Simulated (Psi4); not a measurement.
**PBE/3-21G (sweep point 2) run of C2H4GaN (SMILES N=C=[CH][GaH2])**

What is the vertical ionisation energy of C2H4GaN at PBE/3-21G (sweep point 2)? 

The results are computed with Psi4 1.11.

8 further runs of the same task are left out: 8 that didn't finish.

### 1 Starting point

The species is C2H4GaN (8 atoms), meant as a singlet with charge 0. As SMILES, `N=C=[CH][GaH2]`. The shape is that of a PBE0-D4/def2-TZVP optimisation.

Bond lengths: N1–C2 1.214 Å, C2–C3 1.309 Å, C3–Ga4 1.931 Å, N1–H5 1.014 Å, C3–H6 1.084 Å, Ga4–H7 1.565 Å, Ga4–H8 1.565 Å. Angles: N1–C2–C3 173.8°, C2–C3–Ga4 119.1°, C2–N1–H5 119.2°, C2–C3–H6 118.2°, Ga4–C3–H6 122.7°, C3–Ga4–H7 118.3°, C3–Ga4–H8 118.1°, H7–Ga4–H8 123.7°.

### 2 A single-point energy at PBE/3-21G (sweep point 2)

File input.inp:

```
memory 1.6 GB

molecule molecule1 {
  0 1
  N      0.336900     2.061700    -0.854600
  C      0.365600     1.114900    -0.096000
  C      0.472300     0.025700     0.622800
  Ga    -0.381300    -1.593600     0.007200
  H     -0.411400     2.740600    -0.770200
  H      1.040500     0.073900     1.545200
  H     -0.231900    -2.886400     0.876300
  H     -1.190600    -1.536800    -1.330700
  symmetry c1
}

set {
  basis                3-21G
  puream               true
  scf_type             pk
  dft_radial_points    99
  dft_spherical_points 590
}

energy("pbe")
```

Run with:

```sh
$ psi4 -i input.inp -o input.out -n 1
```

input.out:

```text
[...]
  Running in c1 symmetry.
[...]
  Nuclear repulsion =  206.759086002099480
[...]
  Multiplicity = 1
[...]
  Nalpha       = 27
  Nbeta        = 27
[...]
    Number of basis functions: 57
[...]
   @RKS iter   1: -2046.87146179630645   -2.89946e+00   1.57493e-02 DIIS/ADIIS
[...]
   @RKS iter  10: -2047.51098647968115   -6.51758e-08   5.18301e-07 DIIS
[...]
    Orbital Energies [Eh]
    ---------------------
    Doubly Occupied:
       1A   -368.501650     2A    -45.098691     3A    -39.848153
       4A    -39.847997     5A    -39.846848     6A    -13.944802
       7A     -9.907691     8A     -9.835751     9A     -5.185012
      10A     -3.492835    11A     -3.488385    12A     -3.486851
      13A     -0.877081    14A     -0.686162    15A     -0.596315
      16A     -0.593272    17A     -0.592033    18A     -0.585464
      19A     -0.581663    20A     -0.527817    21A     -0.429609
      22A     -0.408904    23A     -0.338447    24A     -0.329663
      25A     -0.260012    26A     -0.253702    27A     -0.206074
[...]
  @RKS Final Energy: -2047.51098647968115
   => Energetics <=
    Nuclear Repulsion Energy =            206.7590860020994796
    One-Electron Energy =               -3263.2447533069812380
    Two-Electron Energy =                1102.6189124889285722
    DFT Exchange-Correlation Energy =     -93.6442316637280925
    Empirical Dispersion Energy =           0.0000000000000000
    VV10 Nonlocal Energy =                  0.0000000000000000
    Total Energy =                      -2047.5109864796811507
[...]
 Multipole Moments:
 ------------------------------------------------------------------------------------
     Multipole            Electronic (a.u.)      Nuclear  (a.u.)        Total (a.u.)
 ------------------------------------------------------------------------------------
 L = 1.  Multiply by 2.5417464519 to convert [e a0] to [Debye]
 Dipole X            :         -1.7951583            1.4401175           -0.3550408
 Dipole Y            :         -6.6330160            7.1772559            0.5442399
 Dipole Z            :          0.1984633            0.1342795            0.3327428
 Magnitude           :                                                    0.7300471
[...]
```

Wall time 13 s (1 thread of Intel Xeon Platinum 8259CL at 2.50GHz (Skylake/Cascade Lake), shared host); peak memory 0.79 GiB.

### 3 The doublet cation, same level

File job.dat:

```
memory 1600 MB

molecule {
  1 2
  N      0.336900     2.061700    -0.854600
  C      0.365600     1.114900    -0.096000
  C      0.472300     0.025700     0.622800
  Ga    -0.381300    -1.593600     0.007200
  H     -0.411400     2.740600    -0.770200
  H      1.040500     0.073900     1.545200
  H     -0.231900    -2.886400     0.876300
  H     -1.190600    -1.536800    -1.330700
  symmetry c1
}

set globals {
  basis 3-21G
  reference uks
  puream true
  scf_type pk
  dft_radial_points 99
  dft_spherical_points 590
  maxiter 100
}

energy('pbe')
```

Run with:

```sh
$ psi4 -n 1 job.dat job.out
```

job.out:

```text
[...]
  Running in c1 symmetry.
[...]
  Nuclear repulsion =  206.759086002099480
[...]
  Multiplicity = 2
[...]
  Nalpha       = 27
  Nbeta        = 26
[...]
    Number of basis functions: 57
[...]
   @UKS iter   1: -2046.67306594972069   -2.70107e+00   1.37327e-02 ADIIS/DIIS
[...]
   @UKS iter  17: -2047.18407896372810   -8.97762e-09   3.80396e-08 DIIS
[...]
   @S^2 Observed:                7.563202391E-01
[...]
    Orbital Energies [Eh]
    ---------------------
    Alpha Occupied:
       1A   -368.715025     2A    -45.311914     3A    -40.061675
       4A    -40.061442     5A    -40.059596     6A    -14.228819
       7A    -10.174999     8A    -10.119587     9A     -5.398574
      10A     -3.706815    11A     -3.703128    12A     -3.698814
      13A     -1.139982    14A     -0.963603    15A     -0.814859
      16A     -0.806654    17A     -0.803970    18A     -0.800905
      19A     -0.794315    20A     -0.781226    21A     -0.686630
      22A     -0.644069    23A     -0.614289    24A     -0.564016
      25A     -0.491214    26A     -0.488776    27A     -0.451654
    Alpha Virtual:
[...]
  @UKS Final Energy: -2047.18407896372810
   => Energetics <=
    Nuclear Repulsion Energy =            206.7590860020994796
    One-Electron Energy =               -3250.7408754403950297
    Two-Electron Energy =                1090.1225594784912118
    DFT Exchange-Correlation Energy =     -93.3248490039239158
    Empirical Dispersion Energy =           0.0000000000000000
    VV10 Nonlocal Energy =                  0.0000000000000000
    Total Energy =                      -2047.1840789637280977
[...]
 Multipole Moments:
 ------------------------------------------------------------------------------------
     Multipole            Electronic (a.u.)      Nuclear  (a.u.)        Total (a.u.)
 ------------------------------------------------------------------------------------
 L = 1.  Multiply by 2.5417464519 to convert [e a0] to [Debye]
 Dipole X            :         -1.3305025            1.4401175            0.1096150
 Dipole Y            :         -5.2437105            7.1772559            1.9335454
 Dipole Z            :          0.1946661            0.1342795            0.3289455
 Magnitude           :                                                    1.9643875
[...]
```

Run time: 26 s. Hardware: 1 thread of Intel Xeon Platinum 8259CL at 2.50GHz (Skylake/Cascade Lake), shared host; peak memory 0.79 GiB.

### 4 What came out

At PBE/3-21G (sweep point 2):

```
                                          quantity           value
                     singlet C2H4GaN: total energy  -2047.51099 Eh
                    singlet C2H4GaN: dipole moment          1.86 D
                      singlet C2H4GaN: HOMO energy        -5.61 eV
                      singlet C2H4GaN: LUMO energy        -2.01 eV
                    singlet C2H4GaN: HOMO–LUMO gap         3.60 eV
                      doublet cation: total energy  -2047.18408 Eh
doublet cation: HOMO energy (highest over α and β)       -12.18 eV
 doublet cation: LUMO energy (lowest over α and β)       -12.11 eV
                              doublet cation: ⟨S²⟩           0.756
vertical ionisation energy (to the doublet cation)        8.896 eV
```

The vertical ionisation energy comes to 8.90 eV (205 kcal/mol). The negative HOMO energy of the first species, 5.61 eV, lies 3.29 eV below that difference.
